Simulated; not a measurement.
What each level of theory costs: C14H8O2, SMILES O=C1c2ccccc2C(=O)c2ccccc12, on 1 × H100

The runs below are of the program on a node with eight NVIDIA H100 80GB cards and 96 AMD EPYC 7R13 cores; a node with four NVIDIA GB200 cards and 144 Grace (Neoverse V2) cores, one at a time and with no other job on the machine; times are wall-clock times from launch to exit. Times and memory are rounded to two significant figures, and ratios are formed from the unrounded values. A row is a single run, so small differences between rows aren't established. System services beside the runs took up to 5 cores (rounded up). Runs with a thread on every core shared the cores with them. Precision is the program's default, which can work at lower precision in parts of a run. Card memory is the largest of readings taken every 0.4 s, so short peaks can be missed, and it isn't given for runs under about 3 s. It shows what a run took, which needn't be the least that it can run in: the program holds more work at once where threads and free memory allow. The program fits or factors the two-electron integrals of a Gaussian basis by default. It has two schemes, and a run can build a set of factors by either or by both: the log gives each set's size, with a bound on the integrals' error for one scheme and none for the other.

The first rung is HF.

Commands are shown without the flags for output files and display.

* atoms: 24
* electrons: 108
* basis: cc-pvtz
* basis functions: 592
* integral factors (in one run; the count can differ a little by machine): 3950 (no error bound)

The input file:

```yaml
crystal:
  periodic: [false, false, false]
  atoms:
    - { symbol: O, position_ang: [0.0500, 2.6500, -0.3500] }
    - { symbol: C, position_ang: [0.0300, 1.4300, -0.1800] }
    - { symbol: C, position_ang: [1.2800, 0.6700, -0.0300] }
    # ... 20 more atoms, left out here ...
    - { symbol: H, position_ang: [-2.4500, 2.4900, -0.4200] }
basis:
  gaussian: { orbitals: cc-pvtz }
hamiltonian: { xc: hf }
```

Command for every rung:

```bash
dft run input.yaml --backend cuda --devices 1
```

Lines that stand in the other rungs' inputs in place of, or beside, those above:

```yaml
# PBE
hamiltonian: { xc: pbe }
# r2SCAN
hamiltonian: { xc: r2scan }
# PBE0
hamiltonian: { xc: pbe0 }
# wB97M-V
hamiltonian: { xc: { name: wB97M-V } }
# MP2
correlation: { method: mp2 }
# (no hamiltonian line)
# RPA on PBE0
hamiltonian: { xc: pbe0 }
correlation: { method: rpa }
# CCSD(T)
correlation: { method: ccsd_t }
# (no hamiltonian line)
```

```
      level  wall time  stage clocks  of them the mean-field stage  outside them                                       integral factors  SCF iterations  threads  host memory (GiB)  fullest card (GiB)                                       remarks
         HF      2.7 s         1.6 s                                       1.2 s                                  3950 (no error bound)              15       96                1.2                                                                  
        PBE      2.8 s         1.8 s                                       1.0 s                                  3110 (no error bound)              24       96                1.2                                                                  
       PBE0      3.1 s         1.9 s                                       1.3 s                                  3236 (no error bound)              20       96                1.2                 8.6                                              
     r2SCAN      3.2 s         2.0 s                                       1.2 s                                  3110 (no error bound)              24       96                1.2                 8.3                                              
    wB97M-V      4.1 s         2.9 s                                       1.1 s  3110 (no error bound) and 750 (error up to 7.4e-6 eV)              20       96                1.4                  11                                              
RPA on PBE0      4.8 s         3.6 s                         3.1 s         1.2 s                           3498 (error up to 9.8e-4 eV)              24       96                3.7                  11                                              
    CCSD(T)       93 s          91 s                         3.0 s         2.6 s                           3498 (error up to 9.8e-4 eV)              34       96                5.9                  77  card 77 of 80 GiB; restricted state unstable
```

The stage clocks are the program's own, summed: the mean-field stage and the correlated steps. The mean-field stage is one clock over all work up to the reference state: integrals, SCF, tests for a lower state where a run makes them, the wait for a card to open. The correlated steps include the solver's set-up, and in some runs a step that the program's clock calls full_ci_increment. Outside lie the rest of start-up and exit.

SCF iterations count the mean-field evaluations that the program logged over all starts and steps, those after a first convergence included. Functionals ending in -V hold the non-local VV10 term, a sum over pairs of grid points whose cost follows the grid and not the basis. Correlated methods freeze the cores.

«restricted state unstable»: the stability test found that unrestricted orbitals would lower the mean field; the run kept the restricted one. A row without this remark may not have been tested. «card a of b GiB» or «host a of b GiB»: the run took three quarters or more of a card's memory (or the program reckoned to fill 85 % of what was free), or 60 % or more of the host memory that it had. The program fits its work to the free memory, so such a run may be limited by memory even where its log doesn't say so. Rows whose remarks tell of memory aren't like for like with rows without.

The logs of these runs don't tell the arithmetic, which the program chooses by machine, so the machines needn't compute or store alike.

The correlated rungs have a mean-field stage of their own, with their own integral factors and tests, which can cost more than the first rung's, so the added time isn't the cost of correlation alone.

Of the 93 s of CCSD(T), the CCSD cycles take 35 s and (T) 49 s.

The first rung takes only 2.7 s, 1.6 s of it on the stage clocks, in a single run. That is too short to divide by, since fixed costs and noise weigh heavily on it, so no ratios to it are given. The cost of one level against another in a larger system can differ much from what these times suggest.

The same inputs on other machines (1 × GB200: dft run input.yaml --backend cuda --devices 1). Wall time, with the stage clocks in brackets, then large parts of it, card memory and remarks (warnings on the input's settings that the first machine's log also gives are left out). A blank cell is a run that wasn't made, didn't finish or can't be compared:

```
      level                                                                                                                  1 × GB200
    CCSD(T)  42 s (40 s; mean-field stage 3.2 s; CCSD cycles 7.0 s; (T) 25 s; 180 GiB; card 176 of 185 GiB; restricted state unstable)
         HF                                                                                                              2.3 s (1.7 s)
        MP2                                                  3.5 s (2.8 s; mean-field stage 2.7 s; 8.3 GiB; restricted state unstable)
        PBE                                                                                                     3.4 s (2.7 s; 8.7 GiB)
       PBE0                                                                                                     3.1 s (2.5 s; 9.1 GiB)
RPA on PBE0                                                                              4.7 s (4.0 s; mean-field stage 3.7 s; 11 GiB)
     r2SCAN                                                                                                     3.5 s (2.8 s; 8.7 GiB)
    wB97M-V                                                                                                      4.4 s (3.8 s; 11 GiB)
```

On some of these machines the first rung is short, so ratios to it would be rough, and on cards its stage clocks hold the wait for the card to open.

Question: How long does MP2 take on 1 × H100?

Answer: 3.8 s, against 2.7 s for the first rung, in 25 SCF iterations against 15; peak host memory 1.2 GiB, 8.1 GiB on the fullest card. Of the wall time 2.7 s is on the stage clocks and 1.2 s outside. On the stage clocks alone it is 2.7 s against 1.6 s. The mean-field stage takes 2.5 s, the correlated steps 0.12 s. The mean-field stage holds the wait for the card to open, which has no clock of its own, so a stage this short says little about the card's speed. Remarks: restricted state unstable. Its integral factors: 3498 (error up to 9.8e-4 eV); in the first rung: 3950 (no error bound).
